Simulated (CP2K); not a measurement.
**GeH2 (SMILES [GeH2]): GFN1-xTB**

Aim: the energy change on altering one bond length of GeH2 at GFN1-xTB, from 2 runs. 

The calculation is run with CP2K 2026.2.

## (1) Starting point

The species is GeH2 (3 atoms), meant as a singlet with charge 0. SMILES: `[GeH2]`. Geometry: relaxed at PBE0-D4/def2-TZVP.

Bond lengths: Ge1–H2 1.595 Å, Ge1–H3 1.594 Å. Angles: H2–Ge1–H3 90.6°.

## (2) The energy at GFN1-xTB

The input, calc.inp:

```
&GLOBAL
   PROJECT calc
   RUN_TYPE ENERGY
   PRINT_LEVEL MEDIUM
&END GLOBAL
&FORCE_EVAL
   METHOD QS
   &DFT
      &QS
         METHOD XTB
         EPS_DEFAULT 1.0E-10
         &XTB
            GFN_TYPE 1
            CHECK_ATOMIC_CHARGES F
         &END XTB
      &END QS
      # cluster boundary conditions
      &POISSON
         PERIODIC NONE
         POISSON_SOLVER ANALYTIC
      &END POISSON
      # self-consistent field
      &SCF
         SCF_GUESS ATOMIC
         EPS_SCF 1.0E-06
         MAX_SCF 30
         &OT
            MINIMIZER CG
            PRECONDITIONER FULL_ALL
         &END OT
         &OUTER_SCF
            EPS_SCF 1.0E-06
            MAX_SCF 10
         &END OUTER_SCF
      &END SCF
      # extra output
      &PRINT
         &MOMENTS
            PERIODIC F
            REFERENCE COM
            MAX_MOMENT 1
         &END MOMENTS
         &MO_CUBES
            NLUMO 1
            NHOMO -1
            WRITE_CUBE F
         &END MO_CUBES
         &HIRSHFELD OFF
         &END HIRSHFELD
      &END PRINT
   &END DFT
   &SUBSYS
      # box in angstrom
      &CELL
         ABC 11.4 11.9 10.8
         PERIODIC NONE
      &END CELL
      &COORD
         SCALED T
         Ge   0.44065351   0.55106303   0.46422685
         H    0.55934649   0.57950840   0.53577315
         H    0.47198684   0.42049160   0.46593056
      &END COORD
   &END SUBSYS
&END FORCE_EVAL
```

The run is started by

```bash
$ OMP_NUM_THREADS=1 cp2k.psmp calc.inp > calc.out
```

Output:

```text
CP2K| version string:                                       CP2K version 2026.2
[...]
 GLOBAL| Method name                                                        CP2K
[...]
 GLOBAL| Run type                                                         ENERGY
[...]
                             - Atoms:                                          3
[...]
                             - Spherical basis functions:                     13
[...]
 Number of electrons:                                                          6
[...]
     1 OT CG       0.15E+00    0.0     0.09993109        -2.6671912682 -2.67E+00
[...]
     8 OT CG       0.14E+00    0.0     0.00000018        -2.6877009854 -7.94E-12
  *** SCF run converged in     8 steps ***
[...]
 TB_DIPOLE| Moment [Debye]         -0.86717488       0.61610161      -0.40112269
 TB_DIPOLE| Derivative [a.u.]       0.00000000       0.00000000       0.00000000
[...]
 ENERGY| Total FORCE_EVAL ( QS ) energy [hartree]             -2.687700985394455
[...]
```

Run time: 1.1 s. Hardware: 1 thread of Intel Xeon at 2.60GHz (Ice Lake), shared host; peak memory 0.19 GiB.

## (3) The distorted shape at the same level

The input, gas.inp:

```
&GLOBAL
  PROJECT_NAME gas
  RUN_TYPE ENERGY
  PRINT_LEVEL MEDIUM
&END GLOBAL

&FORCE_EVAL
  METHOD Quickstep
  &DFT
    CHARGE 0
    MULTIPLICITY 1
    &QS
      METHOD XTB
      EPS_DEFAULT 1.0E-10
      &XTB
        GFN_TYPE 1
        CHECK_ATOMIC_CHARGES F
      &END XTB
    &END QS
    &POISSON
      PERIODIC NONE
      POISSON_SOLVER ANALYTIC
    &END POISSON
    # SCF settings
    &SCF
      SCF_GUESS ATOMIC
      EPS_SCF 1.0E-06
      MAX_SCF 30
      &OT ON
        MINIMIZER CG
        PRECONDITIONER FULL_ALL
      &END OT
      &OUTER_SCF
        EPS_SCF 1.0E-06
        MAX_SCF 10
      &END OUTER_SCF
    &END SCF
    # extra output
    &PRINT
      &MOMENTS
        PERIODIC F
        REFERENCE COM
        MAX_MOMENT 1
      &END MOMENTS
      &MO_CUBES
        NLUMO 1
        NHOMO -1
        WRITE_CUBE F
      &END MO_CUBES
      &HIRSHFELD OFF
      &END HIRSHFELD
    &END PRINT
  &END DFT
  &SUBSYS
    &CELL
      ABC [angstrom] 11.4 12.1 10.8
      PERIODIC NONE
    &END CELL
    &COORD
      SCALED T
      Ge   0.44065351   0.55984996   0.46422685
      H    0.55934649   0.58782517   0.53577315
      H    0.47668684   0.41217483   0.46618611
    &END COORD
  &END SUBSYS
&END FORCE_EVAL
```

The run is started by

```bash
$ OMP_NUM_THREADS=1 cp2k.psmp gas.inp > gas.out
```

Output:

```text
CP2K| version string:                                       CP2K version 2026.2
[...]
 GLOBAL| Method name                                                        CP2K
[...]
 GLOBAL| Run type                                                         ENERGY
[...]
                             - Atoms:                                          3
[...]
                             - Spherical basis functions:                     13
[...]
 Number of electrons:                                                          6
[...]
     1 OT CG       0.15E+00    0.0     0.11604907        -2.6498282899 -2.65E+00
[...]
    10 OT CG       0.16E+00    0.0     0.00000090        -2.6738518633 -1.98E-11
  *** SCF run converged in    10 steps ***
[...]
 TB_DIPOLE| Moment [Debye]         -0.97735097       1.05120438      -0.41178516
 TB_DIPOLE| Derivative [a.u.]       0.00000000       0.00000000       0.00000000
[...]
 ENERGY| Total FORCE_EVAL ( QS ) energy [hartree]             -2.673851863270098
[...]
```

Wall time 1.2 s (1 thread of Intel Xeon at 2.60GHz (Ice Lake), shared host); peak memory 0.19 GiB.

## (4) Results

At GFN1-xTB:

| quantity | value |
| --- | --- |
| first shape: total energy | -2.68770 Eh |
| first shape: dipole moment (from atomic charges alone) | 1.14 D |
| first shape: HOMO energy | -10.88 eV |
| first shape: dispersion energy | -0.85 kJ/mol |
| distorted shape: total energy | -2.67385 Eh |
| distorted shape: dipole moment (from atomic charges alone) | 1.49 D |
| distorted shape: HOMO energy | -10.77 eV |
| distorted shape: dispersion energy | -0.93 kJ/mol |
| energy change with the Ge1–H3 bond stretched from 1.594 to 1.834 Å | 0.377 eV |

**Reading.** With the Ge1–H3 bond stretched from 1.594 to 1.834 Å the energy rises by 0.38 eV (36.4 kJ/mol). The first shape isn't relaxed at this level, so the change isn't measured from a minimum. The dipole (first shape) comes from point charges on the atoms alone, without atomic dipoles, so it is partial. The dipole (distorted shape) comes from point charges on the atoms alone, without atomic dipoles, so it is partial.
